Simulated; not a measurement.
# Cl3HOZr: two geometries relaxed

Are the two ends of the reaction (1,2-elimination) separate minima, and which lies lower? Each is relaxed from a guess. Meant to form: H4–Cl2; to break: Zr1–Cl2, H4–O3. The start is a guess near the saddle point, from which both ends are pulled out.

All numbers below are computed with an electronic-structure code (RKS PBE0-D4/def2-SVP).

## (1) Starting point

Angles: Cl2–Zr1–O3 68.1°, Cl2–Zr1–H4 34.8°, Cl2–Zr1–Cl5 126.1°, Cl2–Zr1–Cl6 124.8°, O3–Zr1–H4 33.3°, O3–Zr1–Cl5 110.4°, O3–Zr1–Cl6 109.4°, H4–Zr1–Cl5 124.5°, H4–Zr1–Cl6 122.6°, Cl5–Zr1–Cl6 107.0°.

As a file:

```xyz
6

Zr    0.0221    0.5100    0.3740
Cl   -1.7439   -0.8505   -1.7160
O     0.7654   -0.9905   -0.2513
H    -0.1815   -1.2907   -1.0442
Cl    1.3976    2.2873    0.0137
Cl   -0.2597    0.3344    2.6237
```

## (2) Pulling towards end A

Springs on the bonds that form and break draw the guess towards this end; the thresholds are loose.

Contents of input.yaml:

```yaml
crystal:
  periodic: [false, false, false]
  atoms:
    - { symbol: Zr, position_ang: [0.0221, 0.51, 0.374] }
    - { symbol: Cl, position_ang: [-1.7439, -0.8505, -1.716] }
    - { symbol: O, position_ang: [0.7654, -0.9905, -0.2513] }
    - { symbol: H, position_ang: [-0.1815, -1.2907, -1.0442] }
    - { symbol: Cl, position_ang: [1.3976, 2.2873, 0.0137] }
    - { symbol: Cl, position_ang: [-0.2597, 0.3344, 2.6237] }
basis:
  gaussian: { orbitals: def2-SVP }
hamiltonian:
  xc: pbe0
  dispersion: d4
relax:
  f_tol: 0.15
  max_steps: 25
  restrain:
    - { distance: [3, 1], at: 2.63, k: 30.0 }
    - { distance: [0, 1], at: 2.77, k: 30.0 }
    - { distance: [3, 2], at: 0.97, k: 30.0 }
```

The run is started by

```sh
> dft run input.yaml --threads 2 --pin off --max-ram 3072MiB --backend cpu --events-out ev --progress --plain --runs-dir out
```

The log of the run, cut to the lines that bear on the results:

```text
Warning: RAYON_NUM_THREADS=2 ignored (pool sized by the plan → 2); use --threads N
[...]
Functional definition: PBE0
[...]
1057 factors; integrals over basis functions are off by at most 2.9e-4 eV
[...]
mean field -40889.46695996 eV, -1502.6601949023 hartree, gradient 5.3e-5 eV, S^2 0.000000; 0 other end points of the search recorded, 0 dependent functions left out
[...]
reference -40889.46701827 eV, -1502.6601970454 hartree; 36, 36 occupied and 68, 68 virtual orbitals, 1057 factors
relax step   1: F+E_penalty+E_count = -40889.63985488 eV  Δ(F+E_penalty+E_count) = +0.000e0 eV  max|allowed force component| = 1.936e0 eV/Å  E_restraint = 14.02243960 eV  max|allowed force component, restraints' pulls added| = 3.081e1 eV/Å  Δτ_max = 0.0000 Å  (26 SCF iters, accepted)
[...]
relax step   6: F+E_penalty+E_count = -40891.39925404 eV  Δ(F+E_penalty+E_count) = -1.592e-1 eV  max|allowed force component| = 2.446e0 eV/Å  E_restraint = 0.15325792 eV  max|allowed force component, restraints' pulls added| = 6.805e-1 eV/Å  Δτ_max = 0.2000 Å  (32 SCF iters, accepted)
[...]
relax step   7: F+E_penalty+E_count = -40891.39251139 eV  Δ(F+E_penalty+E_count) = +6.743e-3 eV  max|allowed force component| = 1.875e0 eV/Å  E_restraint = 0.12283854 eV  max|allowed force component, restraints' pulls added| = 8.272e-2 eV/Å  Δτ_max = 0.0755 Å  (30 SCF iters, accepted)
  distance H 3 - Cl 1 = 2.6433 Å
  distance Zr 0 - Cl 1 = 2.6806 Å
  distance H 3 - O 2 = 0.9739 Å
1057 factors; integrals over basis functions are off by at most 5.2e-4 eV
[...]
mean field -40891.21916597 eV, -1502.7245872854 hartree, gradient 1.5e-5 eV, S^2 0.000000; 1 other end points of the search recorded, 0 dependent functions left out
[...]
reference -40891.21922613 eV, -1502.7245894963 hartree; 36, 36 occupied and 68, 68 virtual orbitals, 1057 factors
Total energy: -40891.39257155 eV, -1502.7309598231 hartree
Atom 0 at    -0.014575     0.417087     0.296311 Å, force    -1.875273    -0.772624    -1.747522 eV/Å
Atom 1 at    -1.933840    -0.295616    -1.434000 Å, force     1.588924     0.896509     1.656214 eV/Å
Atom 2 at     0.883843    -1.143352    -0.286676 Å, force     0.042902     0.135366     0.127709 eV/Å
Atom 3 at     0.326512    -1.579786    -0.955571 Å, force     0.243711    -0.257320    -0.036072 eV/Å
Atom 4 at     1.242261     2.319622    -0.192232 Å, force    -0.006445    -0.007609     0.007955 eV/Å
Atom 5 at    -0.504201     0.282045     2.572068 Å, force     0.006181     0.005677    -0.008285 eV/Å
Dipole moment:     0.157044    -0.003229     0.095646 e Å
```

Run time: 27 s. Hardware: 2 threads of Arm Neoverse V2, shared host; peak memory 0.25 GiB.

Step by step:

| step | energy from step 1 (eV) | largest force component (eV/Å) |
| --- | --- | --- |
| 1 | 0.0000 | 1.9361 |
| 2 | -0.4782 | 2.5906 |
| 3 | -0.8679 | 2.0641 |
| 4 | -1.4428 | 1.7317 |
| 5 | -1.6002 | 1.7552 |
| 6 | -1.7594 | 2.4457 |
| 7 | -1.7527 | 1.8753 |

Step 1 is the start. Energies and forces in the table leave out the springs, which the log lists apart; the run stops on the force with the springs' pull added.

After: Bond lengths: Zr1–Cl2 2.681 Å, Zr1–O3 1.893 Å, O3–H4 0.974 Å, Zr1–Cl5 2.332 Å, Zr1–Cl6 2.332 Å. Angles: Cl2–Zr1–O3 85.5°, Cl2–Zr1–Cl5 117.9°, Cl2–Zr1–Cl6 117.7°, O3–Zr1–Cl5 110.6°, O3–Zr1–Cl6 110.6°, Cl5–Zr1–Cl6 111.4°, Zr1–O3–H4 108.0°.

Pairs that crossed the distance rule for bonds on the way: came closer O3–H4.

## (3) Relaxing end A

It starts where the restrained run ended.

Contents of input.yaml:

```yaml
crystal:
  periodic: [false, false, false]
  atoms:
    - { symbol: Zr, position_ang: [-0.014575, 0.417087, 0.296311] }
    - { symbol: Cl, position_ang: [-1.93384, -0.295616, -1.434] }
    - { symbol: O, position_ang: [0.883843, -1.143352, -0.286676] }
    - { symbol: H, position_ang: [0.326512, -1.579786, -0.955571] }
    - { symbol: Cl, position_ang: [1.242261, 2.319622, -0.192232] }
    - { symbol: Cl, position_ang: [-0.504201, 0.282045, 2.572068] }
basis:
  gaussian: { orbitals: def2-SVP }
hamiltonian:
  xc: pbe0
  dispersion: d4
relax:
  f_tol: 0.03
  max_steps: 50
```

The run is started by

```sh
> dft run input.yaml --threads 2 --pin off --max-ram 3072MiB --backend cpu --events-out ev --progress --plain --runs-dir out
```

The log of the run, cut to the lines that bear on the results:

```text
Warning: RAYON_NUM_THREADS=2 ignored (pool sized by the plan → 2); use --threads N
[...]
[... 1 set-up line as earlier in the session ...]
[...]
1054 factors; integrals over basis functions are off by at most 2.9e-4 eV
[...]
mean field -40891.21916016 eV, -1502.7245870721 hartree, gradient 4.0e-5 eV, S^2 0.000000; 0 other end points of the search recorded, 0 dependent functions left out
[...]
reference -40891.21922033 eV, -1502.7245892831 hartree; 36, 36 occupied and 68, 68 virtual orbitals, 1054 factors
relax step   1: F+E_penalty+E_count = -40891.39250556 eV  Δ(F+E_penalty+E_count) = +0.000e0 eV  max|allowed force component| = 1.875e0 eV/Å  Δτ_max = 0.0000 Å  (26 SCF iters, accepted)
[...]
relax step   3: F+E_penalty+E_count = -40892.06206210 eV  Δ(F+E_penalty+E_count) = -1.349e-1 eV  max|allowed force component| = 5.150e-1 eV/Å  Δτ_max = 0.1963 Å  (30 SCF iters, accepted)
[...]
1054 factors; integrals over basis functions are off by at most 5.4e-4 eV
[...]
mean field -40892.15446617 eV, -1502.7589589339 hartree, gradient 1.3e-5 eV, S^2 0.000000; 1 other end points of the search recorded, 0 dependent functions left out
[...]
reference -40892.15452972 eV, -1502.7589612694 hartree; 36, 36 occupied and 68, 68 virtual orbitals, 1054 factors
Total energy: -40892.33598182 eV, -1502.7656295109 hartree
Atom 0 at    -0.197168     0.331596     0.119629 Å, force     0.001324     0.004062     0.003428 eV/Å
Atom 1 at    -2.218349     0.468315    -1.054969 Å, force     0.000295    -0.002536    -0.001561 eV/Å
Atom 2 at     0.729125    -1.207271    -0.429174 Å, force     0.001690    -0.017911    -0.011826 eV/Å
Atom 3 at     1.190038    -1.996556    -0.718753 Å, force    -0.005427     0.017364     0.009054 eV/Å
Atom 4 at     1.116733     2.215911    -0.335151 Å, force     0.001356    -0.000297     0.000020 eV/Å
Atom 5 at    -0.620378     0.188004     2.418317 Å, force     0.000763    -0.000683     0.000885 eV/Å
Dipole moment:     0.313814    -0.530765    -0.192505 e Å
```

It took 37 s on 2 threads of Arm Neoverse V2, shared host; peak memory 0.25 GiB.

Relaxation path:

| step | energy from step 1 (eV) | largest force component (eV/Å) |
| --- | --- | --- |
| 1 | 0.0000 | 1.8752 |
| 2 | -0.5347 | 0.5160 |
| 3 | -0.6696 | 0.5150 |
| 4 | -0.7637 | 0.7054 |
| 5 | -0.8289 | 0.2152 |
| 6 | -0.8505 | 1.4985 |
| 7 | -0.9313 | 0.3140 |
| 8 | -0.9431 | 0.0270 |
| 9x | -0.9416 | 0.3304 |
| 10 | -0.9434 | 0.0179 |

Step 1 is the start. 1 step was tried and not accepted (marked x).

After: Bond lengths: Zr1–Cl2 2.342 Å, Zr1–O3 1.878 Å, O3–H4 0.959 Å, Zr1–Cl5 2.342 Å, Zr1–Cl6 2.342 Å. Angles: Cl2–Zr1–O3 109.1°, Cl2–Zr1–Cl5 109.9°, Cl2–Zr1–Cl6 109.9°, O3–Zr1–Cl5 109.0°, O3–Zr1–Cl6 109.0°, Cl5–Zr1–Cl6 110.0°, Zr1–O3–H4 179.1°.

Pairs that crossed the distance rule for bonds on the way: moved apart Zr1–H4.

(Part 1 of 2 ends here.)
